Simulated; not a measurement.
# MgTlF: one candidate of a structure search, part 2 of 4

Aim: relax a trial structure of MgTlF and see where it ends.

DFT PBE, scalar-relativistic, plane waves, PAW. Earlier steps stand in the parts before.

## Step 4: Full relaxation

The end of the coarse run is made exact in the group found at a tolerance of 0.06 Å and reduced to its primitive cell, now 3 atoms.

input.yaml

```yaml
crystal:
  lattice:
    - [3.1144570801, 0.0, 0.0]
    - [0.0, 3.1144570801, 0.0]
    - [0.0, 0.0, 6.1394310514]
  atoms:
    - { symbol: Mg, position: [0.0, 0.0, 0.5] }
    - { symbol: Tl, position: [0.0, 0.0, 0.0] }
    - { symbol: F, position: [0.5, 0.5, 0.5] }
basis:
  ecutwfc: 420
kpoints:
  mp_grid: { grid: [14, 14, 8] }
hamiltonian:
  xc: pbe
scf:
  occupations: { method: gaussian, width: 0.1 }
output:
  forces: true
  stress: true
  eigenvalues: true
  write_density: true
  write_potential: true
  elf: true
  volumetric_format: npy
relax:
  adjacent_minimum: "off"
  f_tol: 0.01
  max_steps: 80
  cell: { stress_tol: 0.05 }
```

Command:

```
$ dft run input.yaml --threads 1 --pin off --max-ram 2048MiB --backend cpu --events-out ev --progress --plain --runs-dir out
```

Log:

```text
Warning: RAYON_NUM_THREADS=1 ignored (pool sized by the plan → 1); use --threads N
Engine: dft, aarch64-unknown-linux-gnu
Pseudopotentials: kind: paw
Pseudopotential: Mg, paw, valence charge 10, recommended cutoff 420 eV (normal), Mg.paw
Pseudopotential: Tl, paw, valence charge 13, recommended cutoff 420 eV (normal), Tl.paw
Pseudopotential: F, paw, valence charge 7, recommended cutoff 420 eV (normal), F.paw
Functional definition: PBE
  parameter kappa = 0.804
  parameter beta = 0.06672455060314922
  exchange = pbe_x(kappa = kappa, mu = beta*pi^2/3)
  correlation = pbe_c(beta = beta)
Crystal: 3 atoms, lattice volume = 59.552 Å³
Basis set: ecut = 420 eV, 1189 PW (Γ), exchange–correlation on 48×48×90 points (8 copies of the dense FFT grid, shifted against one another)
Bands: 19, of which v1, the nominal top of the filled ones, is band 15 counted from 1 (14 counted from 0)
Symmetry: 16 space group operations
Space group: P4/mmm (ITA 123), of the structure as read, at distance tolerance 3.9e-5 Å
k-points: 180 of 1568
Non-local potential: Mg, projectors of the file, l = 0: 3, l = 1: 2, l = 2: 1
Non-local potential: Tl, projectors of the file, l = 0: 2, l = 1: 2, l = 2: 2, l = 3: 1
Non-local potential: F, projectors of the file, l = 0: 2, l = 1: 2, l = 2: 1
PAW form: soft (Blöchl's): semilocal exchange-correlation on the pseudo side does not see the compensation charge
PAW one-centre angular grid: Mg, 110 points (default); XC on 64 Gauss nodes
PAW one-centre angular grid: Tl, 590 points (default); XC on 64 Gauss nodes
PAW one-centre angular grid: F, 110 points (default); XC on 64 Gauss nodes
Initial density: superposition of atomic densities (neutral atoms: chi_scale 0, normalization atom), corrected by the library's trained network
Initial wavefunctions: pseudopotential atomic-orbital guess
Functional: x = pbe(κ = 0.804, μ = 0.2195149727645171), c = pbe(β = 0.06672455060314922)
SCF iter   1: F=—  HF=-14177.563081 eV  |F-HF|=—  |Δ(HF+E_count)|=         —  Δρ=2.42e-3  dr2=8.18e-3  ethr=1.77e-3  ⟨swp⟩=5.5  Hψ=17180  notcnv=0
preconditioner: auto → Kerker (q_TF=auto, 2.434 Å⁻¹)  [metal: Δε(μ)=0.003 eV  Ē_g=12.854 eV  σ=0.100 eV  W_gap=0.02  n_scr=16 (ndim 8)  ℏωp=21.5 eV  f_vac=0.000  D(μ)=1.23/eV (n_scr^D=2)]
SCF iter   2: F=—  HF=-14177.561974 eV  |F-HF|=—  |Δ(HF+E_count)|=   1.11e-3  Δρ=1.27e-3  dr2=3.69e-3  ethr=2.73e-5  ⟨swp⟩=1.1  Hψ=4929  notcnv=0
SCF iter   3: F=—  HF=-14177.561416 eV  |F-HF|=—  |Δ(HF+E_count)|=   5.58e-4  Δρ=7.61e-4  dr2=1.45e-3  ethr=1.23e-5  ⟨swp⟩=1.3  Hψ=3462  notcnv=0
SCF iter   4: F=—  HF=-14177.561004 eV  |F-HF|=—  |Δ(HF+E_count)|=   4.13e-4  Δρ=3.00e-4  dr2=5.81e-5  ethr=4.83e-6  ⟨swp⟩=1.7  Hψ=3604  notcnv=0
SCF iter   5: F=—  HF=-14177.561009 eV  |F-HF|=—  |Δ(HF+E_count)|=   5.34e-6  Δρ=6.51e-5  dr2=2.53e-6  ethr=1.94e-7  ⟨swp⟩=2.8  Hψ=6028  notcnv=0
SCF iter   6: F=—  HF=-14177.561010 eV  |F-HF|=—  |Δ(HF+E_count)|=   1.12e-6  Δρ=3.06e-5  dr2=2.70e-7  ethr=8.43e-9  ⟨swp⟩=2.0  Hψ=6117  notcnv=0
SCF iter   7: F=-14177.561010 eV  HF=-14177.561010 eV  |F-HF|=7.10e-9  |Δ(HF+E_count)|=   1.57e-7  Δρ=7.66e-6  dr2=3.46e-8  ethr=3.33e-10  ⟨swp⟩=9.5  Hψ=24881  notcnv=0
SCF 1 converged in 7 iterations: F = -14177.561010 eV  dr2 = 3.46e-8
relax step   1: F+E_penalty+E_count = -14177.56100996 eV  Δ(F+E_penalty+E_count) = +0.000e0 eV  max|allowed force component| = 1.706e-29 eV/Å  Δτ_max = 0.0000 Å  P = +0.057 GPa  Ω = 59.552 Å³  (7 SCF iters, dr2 threshold 1.00e-7 eV, accepted)
Crystal: 3 atoms, lattice volume = 59.837 Å³
Initial density: handed on by an earlier stage of this run
Initial wavefunctions: those handed on with the density
iter 1 solved again at ethr=1.03e-6 eV; its pass at ethr=3.10e-3 eV (dr2=3.10e-4 eV) is discarded
SCF iter   1: F=—  HF=-14177.561790 eV  |F-HF|=—  |Δ(HF+E_count)|=         —  Δρ=6.91e-4  dr2=3.14e-4  ethr=1.03e-6  ⟨swp⟩=2.1  Hψ=20263  notcnv=0
preconditioner: auto → Kerker (q_TF=auto, 2.432 Å⁻¹)  [metal: Δε(μ)=0.008 eV  Ē_g=12.832 eV  σ=0.100 eV  W_gap=0.05  n_scr=16 (ndim 8)  ℏωp=21.5 eV  f_vac=0.000  D(μ)=1.32/eV (n_scr^D=2)]
SCF iter   2: F=—  HF=-14177.561725 eV  |F-HF|=—  |Δ(HF+E_count)|=   6.53e-5  Δρ=3.18e-4  dr2=7.73e-5  ethr=1.03e-6  ⟨swp⟩=2.0  Hψ=4162  notcnv=0
SCF iter   3: F=—  HF=-14177.561715 eV  |F-HF|=—  |Δ(HF+E_count)|=   9.97e-6  Δρ=1.55e-4  dr2=2.83e-5  ethr=2.58e-7  ⟨swp⟩=1.0  Hψ=3426  notcnv=0
SCF iter   4: F=—  HF=-14177.561707 eV  |F-HF|=—  |Δ(HF+E_count)|=   8.16e-6  Δρ=4.00e-5  dr2=1.82e-6  ethr=9.42e-8  ⟨swp⟩=2.1  Hψ=3851  notcnv=0
SCF iter   5: F=-14177.561707 eV  HF=-14177.561707 eV  |F-HF|=1.07e-7  |Δ(HF+E_count)|=   4.81e-8  Δρ=8.93e-6  dr2=1.45e-7  ethr=1.00e-9  ⟨swp⟩=6.9  Hψ=22490  notcnv=0
SCF 2 converged in 5 iterations: F = -14177.561707 eV  dr2 = 1.45e-7
relax step   2: F+E_penalty+E_count = -14177.56170652 eV  Δ(F+E_penalty+E_count) = -6.966e-4 eV  max|allowed force component| = 2.112e-30 eV/Å  Δτ_max = 0.0000 Å  P = -0.048 GPa  Ω = 59.837 Å³  energy of the carried Pulay correction = -4.350e-4 eV  (5 SCF iters, dr2 threshold 3.00e-7 eV, accepted)
Crystal: 3 atoms, lattice volume = 59.850 Å³
Basis set: ecut = 420 eV, 1173 PW (Γ), exchange–correlation on 48×48×90 points (8 copies of the dense FFT grid, shifted against one another)
iter 1 solved again at ethr=1.64e-7 eV; its pass at ethr=3.10e-3 eV (dr2=4.93e-5 eV) is discarded
SCF iter   1: F=—  HF=-14177.561783 eV  |F-HF|=—  |Δ(HF+E_count)|=         —  Δρ=1.71e-4  dr2=5.51e-5  ethr=1.64e-7  ⟨swp⟩=2.2  Hψ=18384  notcnv=0
preconditioner: auto → Kerker (q_TF=auto, 2.432 Å⁻¹)  [metal: Δε(μ)=0.009 eV  Ē_g=12.831 eV  σ=0.100 eV  W_gap=0.05  n_scr=16 (ndim 8)  ℏωp=21.5 eV  f_vac=0.000  D(μ)=1.31/eV (n_scr^D=2)]
SCF iter   2: F=—  HF=-14177.561784 eV  |F-HF|=—  |Δ(HF+E_count)|=   8.91e-7  Δρ=1.09e-4  dr2=2.81e-5  ethr=1.64e-7  ⟨swp⟩=1.0  Hψ=3420  notcnv=0
SCF iter   3: F=—  HF=-14177.561777 eV  |F-HF|=—  |Δ(HF+E_count)|=   6.86e-6  Δρ=3.11e-5  dr2=1.19e-6  ethr=9.37e-8  ⟨swp⟩=1.6  Hψ=3552  notcnv=0
SCF iter   4: F=—  HF=-14177.561777 eV  |F-HF|=—  |Δ(HF+E_count)|=   2.96e-7  Δρ=2.06e-5  dr2=4.17e-7  ethr=3.96e-9  ⟨swp⟩=2.0  Hψ=5335  notcnv=0
SCF iter   5: F=-14177.561777 eV  HF=-14177.561777 eV  |F-HF|=1.62e-8  |Δ(HF+E_count)|=   9.31e-8  Δρ=9.04e-6  dr2=4.11e-8  ethr=1.73e-10  ⟨swp⟩=6.8  Hψ=21484  notcnv=0
SCF 3 converged in 5 iterations: F = -14177.561777 eV  dr2 = 4.11e-8
relax step   3: F+E_penalty+E_count = -14177.56177693 eV  Δ(F+E_penalty+E_count) = -7.041e-5 eV  max|allowed force component| = 2.104e-30 eV/Å  Δτ_max = 0.0000 Å  P = -0.018 GPa  Ω = 59.850 Å³  energy of the carried Pulay correction = -4.689e-4 eV  (5 SCF iters, dr2 threshold 5.20e-8 eV, accepted)
Initial wavefunctions: pseudopotential atomic-orbital guess (no wavefunctions were taken with the density)
iter 1 solved again at ethr=2.04e-8 eV; its pass at ethr=3.10e-3 eV (dr2=6.11e-6 eV) is discarded
SCF iter   1: F=—  HF=-14177.562287 eV  |F-HF|=—  |Δ(HF+E_count)|=         —  Δρ=6.40e-5  dr2=3.29e-7  ethr=2.04e-8  ⟨swp⟩=3.4  Hψ=27308  notcnv=0
preconditioner: auto → Kerker (q_TF=auto, 2.432 Å⁻¹)  [metal: Δε(μ)=0.010 eV  Ē_g=12.828 eV  σ=0.100 eV  W_gap=0.06  n_scr=16 (ndim 8)  ℏωp=21.5 eV  f_vac=0.000  D(μ)=1.32/eV (n_scr^D=2)]
SCF iter   2: F=—  HF=-14177.562299 eV  |F-HF|=—  |Δ(HF+E_count)|=   1.20e-5  Δρ=2.97e-5  dr2=8.55e-8  ethr=1.10e-9  ⟨swp⟩=2.0  Hψ=5718  notcnv=0
SCF iter   3: F=—  HF=-14177.562300 eV  |F-HF|=—  |Δ(HF+E_count)|=   1.74e-6  Δρ=1.13e-5  dr2=1.74e-8  ethr=2.85e-10  ⟨swp⟩=2.0  Hψ=3705  notcnv=0
SCF iter   4: F=—  HF=-14177.562301 eV  |F-HF|=—  |Δ(HF+E_count)|=   2.29e-7  Δρ=1.30e-6  dr2=2.18e-9  ethr=5.79e-11  ⟨swp⟩=2.0  Hψ=5355  notcnv=0
SCF iter   5: F=—  HF=-14177.562301 eV  |F-HF|=—  |Δ(HF+E_count)|=  8.37e-10  Δρ=2.91e-7  dr2=1.58e-10  ethr=7.26e-12  ⟨swp⟩=1.8  Hψ=3593  notcnv=0
SCF iter   6: F=-14177.562301 eV  HF=-14177.562301 eV  |F-HF|=3.64e-12  |Δ(HF+E_count)|=  2.73e-11  Δρ=8.53e-8  dr2=1.27e-11  ethr=1.00e-12  ⟨swp⟩=5.7  Hψ=14538  notcnv=0
SCF 4 converged in 6 iterations: F = -14177.562301 eV  dr2 = 1.27e-11
relax step   4: F+E_penalty+E_count = -14177.56230061 eV  Δ(F+E_penalty+E_count) = -5.237e-4 eV  max|allowed force component| = 2.100e-30 eV/Å  Δτ_max = 0.0000 Å  P = -0.002 GPa  Ω = 59.850 Å³  stress off target by 3.79e-2 GPa  SCF on the basis re-selected at this cell (its energy is not comparable with the rows above)  (6 SCF iters)
basis re-selected at this cell: Δ(F+E_penalty+E_count) = -5.237e-4 eV, ΔP = +0.016 GPa vs the last step (what re-selecting the basis moved, of the pressure what is left beyond the Pulay correction that the steps carried, after the strain that the cell walked since its last selection, with what the two solves' SCF thresholds leave and, on support functions, any second-order correction that the steps lacked; it is no measure of the basis error at this ecutwfc). This SCF's stress stands 3.79e-2 GPa from its target on what of the cell is left free (relax.cell.stress_tol is 5.00e-2 GPa) and its largest allowed force component is 2.10e-30 eV/Å (relax.f_tol is 1.00e-2 eV/Å): within both
SCF converged after 6 iterations
Free energy (F): -14177.562301 eV
Harris-Foulkes:  -14177.562301 eV  (|F-HF|=3.64e-12)
Internal energy: -14177.555704 eV  (E = F + TS)
E sigma→0 (E₀):  -14177.559002 eV
Entropy (-TS):   -0.006596 eV (-2.199 meV/atom)
Fermi energy:    8.372474 eV
--- Per-component energies (eV) ---
  E_band       = -398.348366
  E_kinetic    = 616.941107
  E_local      = -3219.321188  (includes V_loc(G=0)·N_el)
  E_nonlocal   = 485.406302
  E_hartree    = 1184.876781
  E_xc         = -339.250470
  E_vxc        = -281.632127  (∫ρ·V_xc dr)
  E_paw        = -10658.453363  (= ΣΔE_a)
  E_vpaw       = -369.498191  (= ΣTr[D̂ρ^β])
  E_aug_tail   = 0.002071  (compensation charges beyond the density's cutoff)
  E_ewald      = -2247.756944
  E_smearing   = -0.006596  (= −TS)
  E_closure    = -0.000000  (closes the sum)
  Σ components = -14177.562301   (vs F -14177.562301, Δ=0.00e0)
--- Forces (eV/Å), atoms counted from 1 ---
  atom   1  Mg     0.00000000     0.00000000     0.00000000
  atom   2  Tl     0.00000000    -0.00000000     0.00000000
  atom   3  F      0.00000000     0.00000000     0.00000000
  max |Σ_I F_I| component: 3.17e-30 eV/Å
--- Stress (GPa, compression-positive) ---
       -0.022415       0.000000       0.000000
        0.000000      -0.022415       0.000000
        0.000000       0.000000       0.037923
  P = ⅓ Tr σ = -0.0023 GPa (-0.023 kbar)
--- Band table (eV; the first three rows and the last of 180) ---
  k-point 0: bands = ["-69.2314", "-35.9858", "-35.9858", "-35.9670", "-17.6672", "-3.9178", "-3.5887", "-2.9197", "-2.9197", "-2.7507", "-0.4433", "0.9219", "0.9835", "0.9835", "6.8836", "7.7005", "15.5486", "16.4996", "16.4996"]
  k-point 1: bands = ["-69.2314", "-35.9858", "-35.9858", "-35.9670", "-17.6671", "-3.9178", "-3.5883", "-2.9198", "-2.9198", "-2.7507", "-0.4929", "0.9838", "0.9838", "1.0263", "6.2886", "8.4044", "15.5420", "16.2230", "16.4898"]
  k-point 2: bands = ["-69.2314", "-35.9858", "-35.9858", "-35.9670", "-17.6671", "-3.9178", "-3.5873", "-2.9200", "-2.9200", "-2.7507", "-0.5941", "0.9846", "0.9846", "1.2746", "5.5524", "9.4833", "14.8083", "15.5264", "16.4661"]
  k-point 179: bands = ["-69.2286", "-36.0061", "-36.0061", "-35.9632", "-17.4147", "-3.6183", "-3.3079", "-3.3079", "-2.9662", "-2.4017", "-0.1296", "-0.1296", "1.6610", "6.0872", "8.7468", "8.7468", "9.5836", "14.0597", "14.0597"]
--- Relaxed structure (3 steps of the walk, 3 accepted, 1 SCFs on fresh bases) ---
  F+E_penalty+E_count = -14177.56230061 eV   max|allowed force component| = 2.100e-30 eV/Å   (the final SCF, on the basis selected at the relaxed cell)
  cell:  # Å, volume = 59.8499 Å³
    - [3.109072063062761, -1.920002996990167e-35, 0.0]
    - [-1.920002996990167e-35, 3.109072063062761, 0.0]
    - [0.0, 0.0, 6.191582292771274]
  atoms:
    - { symbol: Mg, position: [9.82328503830885e-36, -4.025936491110185e-37, 0.5] }
    - { symbol: Tl, position: [-1.4332333908352257e-35, -8.857060280442406e-37, 0.0] }
    - { symbol: F, position: [0.5, 0.5, 0.5] }
```

It took 37 s on 1 thread of Arm Neoverse V2, shared host; peak memory 0.46 GiB.

The steps of the relaxation:

```
step  E - E(step 1) (eV/cell)  largest force component (eV/Å)  pressure (GPa)  volume (Å³)
   1                   0.0000                          0.0000            0.06        59.55
   2                  -0.0007                          0.0000           -0.05        59.84
   3                  -0.0008                          0.0000           -0.02        59.85
   4                  -0.0013                          0.0000            0.00        59.85
```

Step 1 is the start. Step 4 repeats the geometry before it on a plane-wave basis chosen anew for that cell, so its energy need not be comparable with the rows above.

|  | before | after | change |
| --- | --- | --- | --- |
| a (Å) | 3.114 | 3.109 | -0.2 % |
| b (Å) | 3.114 | 3.109 | -0.2 % |
| c (Å) | 6.139 | 6.192 | +0.8 % |
| volume (Å³/atom) | 19.85 | 19.95 | +0.5 % |
| shortest distance (Å) | 2.202 | 2.198 | -0.2 % |
| space group (0.01 Å) | P4/mmm | P4/mmm | same |

Forces and stress were held to the start's 16 operations: a distortion of lower symmetry was not tested.

Density in a lattice plane of the grid's cell (edges 3.11 and 6.19 Å, at 1.000 of the third edge), which holds Mg and Tl.

Ten even steps from '0' (0.05 e/Å³) to '9' (29.27 e/Å³):
```
210000000001
000000000000
000000000000
000000000000
000000000000
000000000000
000000000000
000000000000
530000000003
961000000016
530000000003
000000000000
000000000000
000000000000
000000000000
000000000000
000000000000
000000000000
210000000001
321000000012
```
Columns run along the first of these edges and rows up along the second, over one cell in 12 and 20 even steps from the bottom left corner. Atoms in the plane (fractional): Mg at (0.00, 0.50), Tl at (1.00, 0.00).

ELF in the same plane.

Ten even steps from ' ' (0.01) to '@' (0.59):
```
    --**++==--==++**--  
--==****++==--==++****==
******++++==--==++++****
********++==--==++******
@@@@@@##++--::--++##@@@@
######**==::::::==**####
    ..................  
++==..      ..      ..==
++**++              ++**
--++**..          ..**++
++**++              ++**
++==..      ..      ..==
    ..................  
######**==::::::==**####
@@@@@@##++--::--++##@@@@
********++==--==++******
******++++==--==++++****
--==****++==--==++****==
    --**++==--==++**--  
    ::**++==--==++**::  
```
Columns run along the first of these edges and rows up along the second, over one cell in 12 and 20 even steps from the bottom left corner. Atoms in the plane (fractional): Mg at (0.00, 0.50), Tl at (1.00, 0.00).

Both are smooth fields of the valence electrons: close to the nuclei they are not physical.

Maxima of ELF outside the ion cores: 0.82 in the shell around F, 0.5 Å from F; 0.62 on the Mg–Tl line, 1.5 Å from Mg.

## Step 5: The kicked end on a coarse mesh

The end of the kicked run is made exact in the group found at a tolerance of 0.05 Å and reduced to its primitive cell.

input.yaml

```yaml
crystal:
  lattice:
    - [3.1928991545, 0.0, 0.0]
    - [-1.2074615035, 2.9800858702, 0.0]
    - [-0.2956569931, -0.7540482941, 12.9783776657]
  atoms:
    - { symbol: Mg, position: [0.016486016, 0.8388283375, 0.2988364908] }
    - { symbol: Mg, position: [0.2545157951, 0.8596792451, 0.6942720627] }
    - { symbol: Tl, position: [0.8961223857, 0.1583321311, 0.0109692762] }
    - { symbol: Tl, position: [0.8529073575, 0.1416228744, 0.4979791587] }
    - { symbol: F, position: [0.3657039425, 0.4622384501, 0.2454212133] }
    - { symbol: F, position: [0.6142645032, 0.5392989618, 0.7525217983] }
basis:
  ecutwfc: 420
kpoints:
  mp_grid: { grid: [6, 6, 2] }
hamiltonian:
  xc: pbe
scf:
  occupations: { method: gaussian, width: 0.1 }
  lower_state_search: "off"
output:
  forces: true
  stress: true
  eigenvalues: true
```

Command:

```
$ dft run input.yaml --threads 1 --pin off --max-ram 2048MiB --backend cpu --events-out ev --progress --plain --runs-dir out
```

Log (excerpt; [...] marks lines left out):

```text
[...]
SCF converged after 9 iterations
Free energy (F): -28355.839793 eV
[...]
E sigma→0 (E₀):  -28355.830423 eV
Entropy (-TS):   -0.018739 eV (-3.123 meV/atom)
Fermi energy:    8.141271 eV
[...]
--- Forces (eV/Å), atoms counted from 1 ---
  atom   1  Mg     0.24971229    -0.19646336     0.29055832
  atom   2  Mg    -0.16858726     0.15276226    -0.56712322
  atom   3  Tl    -0.01310107     0.00265186    -0.08026544
  atom   4  Tl    -0.07756697     0.06181100     0.25133993
  atom   5  F     -0.08346955     0.10754110    -0.13490519
  atom   6  F      0.09302460    -0.12831579     0.24046264
[...]
--- Stress (GPa, compression-positive) ---
        3.374125      -2.794590      -0.561723
       -2.794591       1.385148       0.135851
       -0.561723       0.135851      -0.148485
  P = ⅓ Tr σ = 1.5369 GPa (15.369 kbar)
--- Band table (eV; the first three rows and the last of 40) ---
[...]
```

Wall time 11 s (1 thread of Arm Neoverse V2, shared host); peak memory 0.4 GiB.

Read-out: pressure 1.5 GPa, largest force 0.61 eV/Å, gap on this mesh none (metal). A cheap, loose relaxation comes first.

(Part 2 of 4 ends here.)
